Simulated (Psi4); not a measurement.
# B3LYP/def2-SVP run of Si2H4ClF (SMILES F[SiH]([SiH3])Cl)

Aim: the energy change on altering one bond length of Si2H4ClF at B3LYP/def2-SVP, from 2 runs. 

Program for the calculation: Psi4 1.11.

## (1) Starting point

Si2H4ClF has 8 atoms, charge 0, and is taken as a singlet. As SMILES, `F[SiH]([SiH3])Cl`. The coordinates come from a PBE0-D4/def2-TZVP relaxation.

Bond lengths: F1–Si2 1.597 Å, Si2–Si3 2.339 Å, Si2–Cl4 2.049 Å, Si2–H5 1.481 Å, Si3–H6 1.487 Å, Si3–H7 1.486 Å, Si3–H8 1.485 Å. Some angles: F1–Si2–Si3 109.8°, F1–Si2–Cl4 107.9°, Si3–Si2–Cl4 109.0°, F1–Si2–H5 107.2°, Si3–Si2–H5 115.4°, Cl4–Si2–H5 107.3°, Si2–Si3–H6 110.0°, Si2–Si3–H7 108.3°, Si2–Si3–H8 109.2°, H6–Si3–H7 109.5°.

## (2) Energy and forces at B3LYP/def2-SVP

File input.dat:

```
memory 2.2 GB

molecule {
  0 1
  F     -1.329000     1.796800     0.161200
  Si    -0.382900     0.812800    -0.667700
  Si     0.539000    -0.793000     0.761300
  Cl    -1.534100    -0.130100    -2.075900
  H      0.596600     1.655400    -1.392300
  H      1.355700    -0.131100     1.812300
  H      1.403500    -1.693800    -0.044400
  H     -0.556600    -1.574100     1.389600
  symmetry c1
}

set basis def2-SVP
set puream true
set e_convergence 1e-09
set d_convergence 1e-08
set scf_type pk
set dft_radial_points 99
set dft_spherical_points 590

gradient("b3lyp")
```

Command:

```bash
$ psi4 -n 1 input.dat output.dat
```

output.dat:

```text
[...]
  Running in c1 symmetry.
[...]
  Nuclear repulsion =  276.204993495700592
[...]
  Multiplicity = 1
[...]
  Nalpha       = 29
  Nbeta        = 29
[...]
    Number of basis functions: 88
[...]
   @RKS iter   1: -1141.10238960527158   -3.27124e-01   4.70897e-03 DIIS/ADIIS
[...]
   @RKS iter  11: -1141.17574249424524   -1.36424e-12   2.53174e-09 DIIS
[...]
    Orbital Energies [Eh]
    ---------------------
    Doubly Occupied:
       1A   -101.503830     2A    -66.187223     3A    -66.119936
       4A    -24.687485     5A     -9.460232     6A     -7.226393
       7A     -7.220607     8A     -7.220157     9A     -5.351822
      10A     -5.294084    11A     -3.715909    12A     -3.713845
      13A     -3.710982    14A     -3.655522    15A     -3.655222
      16A     -3.655161    17A     -1.176540    18A     -0.834837
      19A     -0.582531    20A     -0.535558    21A     -0.465005
      22A     -0.458710    23A     -0.447612    24A     -0.384192
      25A     -0.370111    26A     -0.365113    27A     -0.351649
      28A     -0.336261    29A     -0.296937
[...]
  @RKS Final Energy: -1141.17574249424524
   => Energetics <=
    Nuclear Repulsion Energy =            276.2049934957005917
    One-Electron Energy =               -2129.6230639294640241
    Two-Electron Energy =                 778.4562584081653540
    DFT Exchange-Correlation Energy =     -66.2139304686469501
    Empirical Dispersion Energy =           0.0000000000000000
    VV10 Nonlocal Energy =                  0.0000000000000000
    Total Energy =                      -1141.1757424942452417
[...]
 Multipole Moments:
 ------------------------------------------------------------------------------------
     Multipole            Electronic (a.u.)      Nuclear  (a.u.)        Total (a.u.)
 ------------------------------------------------------------------------------------
 L = 1.  Multiply by 2.5417464519 to convert [e a0] to [Debye]
 Dipole X            :         -5.9559037            6.5030866            0.5471829
 Dipole Y            :          3.5023010           -3.6919599           -0.1896589
 Dipole Z            :         -4.3621524            4.5109509            0.1487985
 Magnitude           :                                                    0.5979303
[...]
  -Total Gradient:
     Atom            X                  Y                   Z
    ------   -----------------  -----------------  -----------------
       1        0.012890651835    -0.013430197871    -0.012265040847
       2       -0.015890226706     0.007371381466     0.006455944016
       3       -0.000000862846    -0.000572993291     0.000089937779
       4        0.006070147143     0.005466066157     0.007129184688
       5       -0.001972456188    -0.000943651354     0.000288398899
       6       -0.001156733590    -0.000529517291    -0.001609338727
       7       -0.001245404940     0.001483684089     0.000822955611
       8        0.001280783048     0.001155494766    -0.000931129196
[...]
```

It took 19 s on 1 thread of Intel Xeon Platinum 8488C (Sapphire Rapids), shared host; peak memory 1.1 GiB.

## (3) The distorted shape, same level

File input.dat:

```
memory 2.2 GB

molecule molecule1 {
  0 1
  F     -2.78913371     3.15658340     0.51004653
  Si    -1.00126383     1.29709289    -1.05634746
  Si     0.74087469    -1.73742932     1.64407118
  Cl    -3.17671654    -0.48472987    -3.71745978
  H      1.12741061     3.12825263    -2.63106568
  H      2.28421401    -0.48661959     3.63017333
  H      2.37454292    -3.43969461     0.12151884
  H     -1.32950926    -3.21349439     2.83138610
  units bohr
  symmetry c1
  no_reorient
  no_com
}

set globals {
  basis                def2-SVP
  puream               true
  e_convergence        1e-09
  d_convergence        1e-08
  scf_type             pk
  dft_radial_points    99
  dft_spherical_points 590
}

E, wfn = gradient("b3lyp", return_wfn=True)
```

Command:

```bash
$ psi4 -n 1 input.dat output.dat
```

output.dat (excerpt; [...] marks lines left out):

```text
[...]
  Running in c1 symmetry.
[...]
  Nuclear repulsion =  275.122490039934860
[...]
  Multiplicity = 1
[...]
  Nalpha       = 29
  Nbeta        = 29
[...]
    Number of basis functions: 88
[...]
   @RKS iter   1: -1141.09110546597981   -3.66422e-01   4.71995e-03 ADIIS/DIIS
[...]
   @RKS iter  11: -1141.16437001358418    2.27374e-13   2.94492e-09 DIIS
[...]
  @RKS Final Energy: -1141.16437001358418
   => Energetics <=
    Nuclear Repulsion Energy =            275.1224900399348599
    One-Electron Energy =               -2127.2866682066878639
    Two-Electron Energy =                 777.1732745639430959
    DFT Exchange-Correlation Energy =     -66.1734664107740542
    Empirical Dispersion Energy =           0.0000000000000000
    VV10 Nonlocal Energy =                  0.0000000000000000
    Total Energy =                      -1141.1643700135841755
[...]
 Multipole Moments:
 ------------------------------------------------------------------------------------
     Multipole            Electronic (a.u.)      Nuclear  (a.u.)        Total (a.u.)
 ------------------------------------------------------------------------------------
 L = 1.  Multiply by 2.5417464519 to convert [e a0] to [Debye]
 Dipole X            :         78.7641012          -78.2951743            0.4689270
 Dipole Y            :        -10.2907002            9.9925768           -0.2981234
 Dipole Z            :         46.6513987          -46.4262528            0.2251459
 Magnitude           :                                                    0.5995504
[...]
  -Total Gradient:
     Atom            X                  Y                   Z
    ------   -----------------  -----------------  -----------------
       1        0.011699155553    -0.013190002722    -0.011007566568
       2       -0.046241688209    -0.019427701219     0.029725461382
       3       -0.001369720169    -0.000387966095    -0.000206984663
       4        0.005445341145     0.004618491887     0.006683574398
       5        0.030755827562     0.026928441733    -0.024071926922
       6       -0.000896939476    -0.000683653777    -0.001377407872
       7       -0.000976641295     0.001221911988     0.000962774479
       8        0.001564912909     0.000916326794    -0.000723819514
[...]
```

Wall time 18 s (1 thread of Intel Xeon Platinum 8488C (Sapphire Rapids), shared host); peak memory 1.1 GiB.

## (4) Summary of results

Level: B3LYP/def2-SVP.

| quantity | value |
| --- | --- |
| first shape: total energy | -1141.17574 Eh |
| first shape: dipole moment | 1.52 D |
| first shape: HOMO energy | -8.08 eV |
| first shape: LUMO energy | -0.39 eV |
| first shape: HOMO–LUMO gap | 7.69 eV |
| first shape: largest force on an atom | 1.146 eV/Å |
| distorted shape: total energy | -1141.16437 Eh |
| distorted shape: dipole moment | 1.52 D |
| distorted shape: HOMO energy | -8.03 eV |
| distorted shape: LUMO energy | -0.48 eV |
| distorted shape: HOMO–LUMO gap | 7.54 eV |
| distorted shape: largest force on an atom | 2.998 eV/Å |
| energy change with the Si2–H5 bond stretched from 1.481 to 1.704 Å | 0.309 eV |

With the Si2–H5 bond stretched from 1.481 to 1.704 Å the energy rises by 0.31 eV (7.1 kcal/mol). The first shape isn't relaxed at this level, so the change isn't measured from a minimum. The largest force (first shape) is 1.15 eV/Å: the shape isn't a stationary point for this species at this level.
